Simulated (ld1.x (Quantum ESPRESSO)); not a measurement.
# Pseudopotential generation for titanium: PAW, PBE

Aim: build the potential from the settings below, then test how well it stands in for the atom: other configurations, scattering, ghost states and the plane-wave cutoff that it needs.

Method: ld1.x (Quantum ESPRESSO) 7.5, PBE, scalar-relativistic.

### 1 The atom and the settings

The settings as typed:

| Quantity | Value |
| --- | --- |
| element | titanium (Ti, Z = 22) |
| type | PAW |
| frozen core | [Ne] |
| valence charge | 12 |
| reference configuration | 3s2 3p6 3d2 4s0 4p0 (charge +2) |
| partial waves | 3s (bound): rcut 1.30, rcutus 1.50 bohr; 4s (bound, empty): rcut 1.30, rcutus 1.50 bohr; 3p (bound): rcut 1.70, rcutus 2.25 bohr; 4p (bound, empty): rcut 1.70, rcutus 2.25 bohr; 3d (bound): rcut 1.80, rcutus 2.10 bohr; 3d channel at -1.32 Ry: rcut 1.80, rcutus 2.10 bohr |
| local potential | all-electron potential smoothed inside 1.95 bohr (lloc = -1) |
| core correction | Bessel-smoothed model core, default radius (core density twice the valence density) |
| augmentation charge | BG, radius 1.20 bohr |

An earlier all-electron run gives the scale for the radii.

All-electron outer shells of the reference configuration (PBE, scalar-relativistic, ld1.x):

| shell | level (eV) | outermost node (bohr) | outermost maximum (bohr) |
| --- | --- | --- | --- |
| 2p | -460.19 | – | 0.22 |
| 3s | -78.55 | 0.40 | 0.87 |
| 3p | -54.77 | 0.37 | 0.90 |
| 3d | -19.68 | – | 0.97 |
| 4s | -16.90 | 1.23 | 2.61 |
| 4p | -12.41 | 1.35 | 3.03 |
| 4f | -3.88 | – | 6.26 |

### 2 Generation

Input file Ti.in:

```
 &input
   title='Ti', zed=22., rel=1, dft='PBE', iswitch=3,
   config='[Ar] 3d2 4s0 4p0',
   nld=3, rlderiv=2.45, eminld=-8.0, emaxld=5.0, deld=0.04
 /
 &inputp
   pseudotype=3, lpaw=.true., tm=.true., lloc=-1, rcloc=1.95,
   nlcc=.true., new_core_ps=.true.,
   which_augfun='BG', rmatch_augfun=1.20,
   file_pseudopw='Ti.UPF', file_wfcaegen='ae.wfc', file_wfcncgen='nc.wfc', file_beta='beta', file_chi='chi', file_wfcusgen='us.wfc'
 /
6
3S  1  0   2.00   0.00  1.30  1.50  0.0
4S  2  0   0.00   0.00  1.30  1.50  0.0
3P  2  1   6.00   0.00  1.70  2.25  0.0
4P  3  1   0.00   0.00  1.70  2.25  0.0
3D  3  2   2.00   0.00  1.80  2.10  0.0
3D  3  2   0.00  -1.32  1.80  2.10  0.0
 &test
   configts(1)='3s2 3p6 3d2 4s0 4p0'
 /
```

Launch:

```console
$ ld1.x < Ti.in > Ti.out
```

The output, Ti.out (without the banner and most projector matrices):

```text
     Program LD1 v.7.5
     --------------------------- All-electron run ----------------------------

     Ti
     scalar relativistic calculation

     atomic number is 22.00
     dft =PBE   lsd =0 sic =0 latt =0  beta=0.20 tr2=1.0E-14
     Exchange-correlation= PBE
                           (   1   4   3   4   0   0   0)
     mesh =1177 r(mesh) = 100.37945 a.u. xmin = -7.00 dx = 0.01250
     1 Ry =  13.60569312 eV, c = 137.03599908

     n l     nl                  e(Ry)          e(Ha)          e(eV)
     1 0     1S 1( 2.00)      -359.0503      -179.5252     -4885.1288
     2 0     2S 1( 2.00)       -40.6324       -20.3162      -552.8322
     2 1     2P 1( 6.00)       -33.8230       -16.9115      -460.1847
     3 0     3S 1( 2.00)        -5.7733        -2.8866       -78.5497
     3 1     3P 1( 6.00)        -4.0252        -2.0126       -54.7650
     3 2     3D 1( 2.00)        -1.4465        -0.7232       -19.6804
     4 0     4S 1( 0.00)        -1.2419        -0.6209       -16.8964
     4 1     4P 1( 0.00)        -0.9122        -0.4561       -12.4116

     final scf error:  1.2E-15 reached in  22 iterations

     Etot =   -1705.593615 Ry,    -852.796807 Ha,  -23205.783316 eV

     Ekin =    1720.006996 Ry,     860.003498 Ha,   23401.887362 eV
     Encl =   -4031.668502 Ry,   -2015.834251 Ha,  -54853.644408 eV
     Eh   =     689.254434 Ry,     344.627217 Ha,    9377.784313 eV
     Exc  =     -83.186543 Ry,     -41.593272 Ha,   -1131.810582 eV

     normalization and overlap integrals

     s(1S/1S) =  1.000000  <r> =   0.0696  <r2> =    0.0065  r(max) =   0.0455
     s(2S/2S) =  1.000000  <r> =   0.3249  <r2> =    0.1248  r(max) =   0.2682
     s(2P/2P) =  1.000000  <r> =   0.2899  <r2> =    0.1037  r(max) =   0.2196
     s(3S/3S) =  1.000000  <r> =   1.0067  <r2> =    1.1685  r(max) =   0.8685
     s(3P/3P) =  1.000000  <r> =   1.0832  <r2> =    1.3802  r(max) =   0.9016
     s(3D/3D) =  1.000000  <r> =   1.4337  <r2> =    2.6256  r(max) =   0.9719
     s(4S/4S) =  1.000000  <r> =   2.9291  <r2> =    9.6862  r(max) =   2.6090
     s(4P/4P) =  1.000000  <r> =   3.4444  <r2> =   13.4349  r(max) =   3.0312

     ------------------------ End of All-electron run ------------------------

     --------------------- Generating PAW atomic setup --------------------

      Generating local potential from pseudized AE potential:
      Matching radius rcloc =   1.9500

      Local pseudo, rcloc= 1.933 Estimated cut-off energy=     6.19 Ry

      Computing core charge for nlcc:

       r > 0.52 : true rho core
      Core charge pseudized with two Bessel functions
      Integrated core pseudo-charge :   6.26
      Wfc-us  3S rcutus= 1.505  Estimated cut-off energy=    23.30 Ry
      Wfc-us  4S rcutus= 1.505  Estimated cut-off energy=    46.46 Ry
      Wfc-us  3P rcutus= 2.246  Estimated cut-off energy=    17.36 Ry
      Wfc-us  4P rcutus= 2.246  Estimated cut-off energy=    13.57 Ry
      Wfc-us  3D rcutus= 2.083  Estimated cut-off energy=    26.87 Ry
      Wfc-us  3D rcutus= 2.083  Estimated cut-off energy=    27.87 Ry

     Required augmentation: BG   radius:    1.200000
     Message from routine us2paw:
     WARNING: using Bloechl style augmentation functions is not a good idea, as analytical overlap are not implemented in pwscf: use BESSEL or GAUSS instead.
     Message from routine us2paw:
     WARNING: using Bloechl style augmentation functions is not a good idea, as analytical overlap are not implemented in pwscf: use BESSEL or GAUSS instead.
     Message from routine us2paw:
     WARNING: using Bloechl style augmentation functions is not a good idea, as analytical overlap are not implemented in pwscf: use BESSEL or GAUSS instead.
     Message from routine us2paw:
     WARNING: using Bloechl style augmentation functions is not a good idea, as analytical overlap are not implemented in pwscf: use BESSEL or GAUSS instead.
     [... 1 repeated line left out ...]
     WARNING: using Bloechl style augmentation functions is not a good idea, as analytical overlap are not implemented in pwscf: use BESSEL or GAUSS instead.
     [... 1 repeated line left out ...]
     WARNING: using Bloechl style augmentation functions is not a good idea, as analytical overlap are not implemented in pwscf: use BESSEL or GAUSS instead.
     [... 1 repeated line left out ...]
     WARNING: using Bloechl style augmentation functions is not a good idea, as analytical overlap are not implemented in pwscf: use BESSEL or GAUSS instead.
     [... 1 repeated line left out ...]
     WARNING: using Bloechl style augmentation functions is not a good idea, as analytical overlap are not implemented in pwscf: use BESSEL or GAUSS instead.
     [... 1 repeated line left out ...]
     WARNING: using Bloechl style augmentation functions is not a good idea, as analytical overlap are not implemented in pwscf: use BESSEL or GAUSS instead.
     [... 1 repeated line left out ...]
     WARNING: using Bloechl style augmentation functions is not a good idea, as analytical overlap are not implemented in pwscf: use BESSEL or GAUSS instead.
     [... 1 repeated line left out ...]
     WARNING: using Bloechl style augmentation functions is not a good idea, as analytical overlap are not implemented in pwscf: use BESSEL or GAUSS instead.
     [... 1 repeated line left out ...]
     WARNING: using Bloechl style augmentation functions is not a good idea, as analytical overlap are not implemented in pwscf: use BESSEL or GAUSS instead.
     [... 1 repeated line left out ...]
     WARNING: using Bloechl style augmentation functions is not a good idea, as analytical overlap are not implemented in pwscf: use BESSEL or GAUSS instead.
     [... 1 repeated line left out ...]
     WARNING: using Bloechl style augmentation functions is not a good idea, as analytical overlap are not implemented in pwscf: use BESSEL or GAUSS instead.
     [... 1 repeated line left out ...]
     WARNING: using Bloechl style augmentation functions is not a good idea, as analytical overlap are not implemented in pwscf: use BESSEL or GAUSS instead.
     [... 1 repeated line left out ...]
     WARNING: using Bloechl style augmentation functions is not a good idea, as analytical overlap are not implemented in pwscf: use BESSEL or GAUSS instead.
     [... 1 repeated line left out ...]
     WARNING: using Bloechl style augmentation functions is not a good idea, as analytical overlap are not implemented in pwscf: use BESSEL or GAUSS instead.
     [... 1 repeated line left out ...]
     WARNING: using Bloechl style augmentation functions is not a good idea, as analytical overlap are not implemented in pwscf: use BESSEL or GAUSS instead.
     [... 1 repeated line left out ...]
     WARNING: using Bloechl style augmentation functions is not a good idea, as analytical overlap are not implemented in pwscf: use BESSEL or GAUSS instead.
     [... 1 repeated line left out ...]
     WARNING: using Bloechl style augmentation functions is not a good idea, as analytical overlap are not implemented in pwscf: use BESSEL or GAUSS instead.
     [... 1 repeated line left out ...]
     WARNING: using Bloechl style augmentation functions is not a good idea, as analytical overlap are not implemented in pwscf: use BESSEL or GAUSS instead.
     [... 1 repeated line left out ...]
     WARNING: using Bloechl style augmentation functions is not a good idea, as analytical overlap are not implemented in pwscf: use BESSEL or GAUSS instead.
     [... 1 repeated line left out ...]
     WARNING: using Bloechl style augmentation functions is not a good idea, as analytical overlap are not implemented in pwscf: use BESSEL or GAUSS instead.
     [... 1 repeated line left out ...]
     WARNING: using Bloechl style augmentation functions is not a good idea, as analytical overlap are not implemented in pwscf: use BESSEL or GAUSS instead.
     [... 1 repeated line left out ...]
     WARNING: using Bloechl style augmentation functions is not a good idea, as analytical overlap are not implemented in pwscf: use BESSEL or GAUSS instead.
     [... 1 repeated line left out ...]
     WARNING: using Bloechl style augmentation functions is not a good idea, as analytical overlap are not implemented in pwscf: use BESSEL or GAUSS instead.
     Gaussians generated with zeta:    21.487088

     Estimated PAW energy = -181.673686 Ryd

     The PAW screened D coefficients
     1.27419     0.82773     0.00000     0.00000     0.00000     0.00000
     0.82773     0.28129     0.00000     0.00000     0.00000     0.00000
     0.00000     0.00000    -3.12534    -0.62014     0.00000     0.00000
     0.00000     0.00000    -0.62014     0.07556     0.00000     0.00000
     0.00000     0.00000     0.00000     0.00000    -1.33344    -0.73946
     0.00000     0.00000     0.00000     0.00000    -0.73946    -0.40955

     The PAW descreened D coefficients (US)
    -4.52753    -2.48682     0.00000     0.00000     0.00000     0.00000
    -2.48682    -1.41330     0.00000     0.00000     0.00000     0.00000
     0.00000     0.00000    12.85361     4.67025     0.00000     0.00000
     0.00000     0.00000     4.67025     1.00698     0.00000     0.00000
     0.00000     0.00000     0.00000     0.00000     9.39925     5.38546
     0.00000     0.00000     0.00000     0.00000     5.38546     3.08533

     ------------------- End of pseudopotential generation -------------------

     [... the all-electron block is printed once more ...]


     Computing logarithmic derivative in   2.43568
     Computing logarithmic derivative in   2.43568
     Computing the partial wave expansion
     R is outside the sphere for l=    0 j= 0.00
     R is outside the sphere for l=    0 j= 0.00
     R is outside the sphere for l=    1 j= 0.00
     R is outside the sphere for l=    1 j= 0.00
     R is outside the sphere for l=    2 j= 0.00
     R is outside the sphere for l=    2 j= 0.00

     ---------------------- Testing the pseudopotential ----------------------

     Ti
     scalar relativistic calculation

     atomic number is 22.00   valence charge is 12.00
     dft = SLA  PW   PBX  PBC   lsd =0 sic =0 latt =0  beta=0.20 tr2=1.0E-14
     mesh =1177 r(mesh) = 100.37945 xmin = -7.00 dx = 0.01250

     n l     nl             e AE (Ry)        e PS (Ry)    De AE-PS (Ry)
     1 0     3S   1( 2.00)       -5.77330       -5.77330       -0.00000
     2 1     3P   1( 6.00)       -4.02515       -4.02515       -0.00000
     3 2     3D   1( 2.00)       -1.44648       -1.44648        0.00000
     2 0     4S   1( 0.00)       -1.24186       -1.24186       -0.00000
     3 1     4P   1( 0.00)       -0.91224       -0.91224       -0.00000

     eps = 5.6E-16  iter =  6

     Etot =   -1705.593615 Ry,    -852.796807 Ha,  -23205.783316 eV
     Etotps =  -181.673683 Ry,     -90.836842 Ha,   -2471.796381 eV

     Ekin =     135.275205 Ry,      67.637603 Ha,    1840.512931 eV
     Encl =    -314.069904 Ry,    -157.034952 Ha,   -4273.138728 eV
     Ehrt =      80.307560 Ry,      40.153780 Ha,    1092.640024 eV
     Ecxc =     -83.186545 Ry,     -41.593273 Ha,   -1131.810607 eV
     (Ecc =     -24.069482 Ry,     -12.034741 Ha,    -327.481984 eV)

     ---------------------- End of pseudopotential test ----------------------
```

It took 3.9 s on 1 thread of Intel Xeon Platinum 8488C, shared host. This counts the later configuration tests of the new file too.

All-electron and pseudo partial waves u(r) = r·R(r), from the program's wave files:

```tsv
r (bohr)	3s AE	3s PS	4s AE	4s PS
0.113	-0.1702	0.3095	0.0599	-0.1714
0.225	-0.5809	0.5951	0.1973	-0.3214
0.338	-0.2814	0.8429	0.0833	-0.4358
0.450	0.2279	1.0341	-0.0990	-0.5022
0.563	0.6691	1.1635	-0.2446	-0.5185
0.675	0.9521	1.2267	-0.3188	-0.4884
0.788	1.0876	1.2291	-0.3252	-0.4201
0.900	1.1094	1.1802	-0.2795	-0.3266
1.013	1.0574	1.0921	-0.1986	-0.2176
1.125	0.9648	0.9810	-0.0991	-0.1044
1.238	0.8526	0.8589	0.0091	0.0087
1.350	0.7377	0.7391	0.1160	0.1162
1.463	0.6267	0.6268	0.2182	0.2182
1.575	0.5264	0.5264	0.3105	0.3105
1.688	0.4369	0.4369	0.3930	0.3930
1.800	0.3603	0.3603	0.4632	0.4632
1.913	0.2946	0.2946	0.5224	0.5224
2.025	0.2400	0.2400	0.5699	0.5699
2.138	0.1942	0.1942	0.6073	0.6073
2.250	0.1568	0.1568	0.6346	0.6346
2.363	0.1260	0.1260	0.6533	0.6533
2.475	0.1011	0.1011	0.6639	0.6639
2.588	0.0808	0.0808	0.6676	0.6676
2.700	0.0645	0.0645	0.6652	0.6652
2.813	0.0513	0.0513	0.6575	0.6575
2.925	0.0408	0.0408	0.6455	0.6455
```

(Continued in part 2 of 2.)
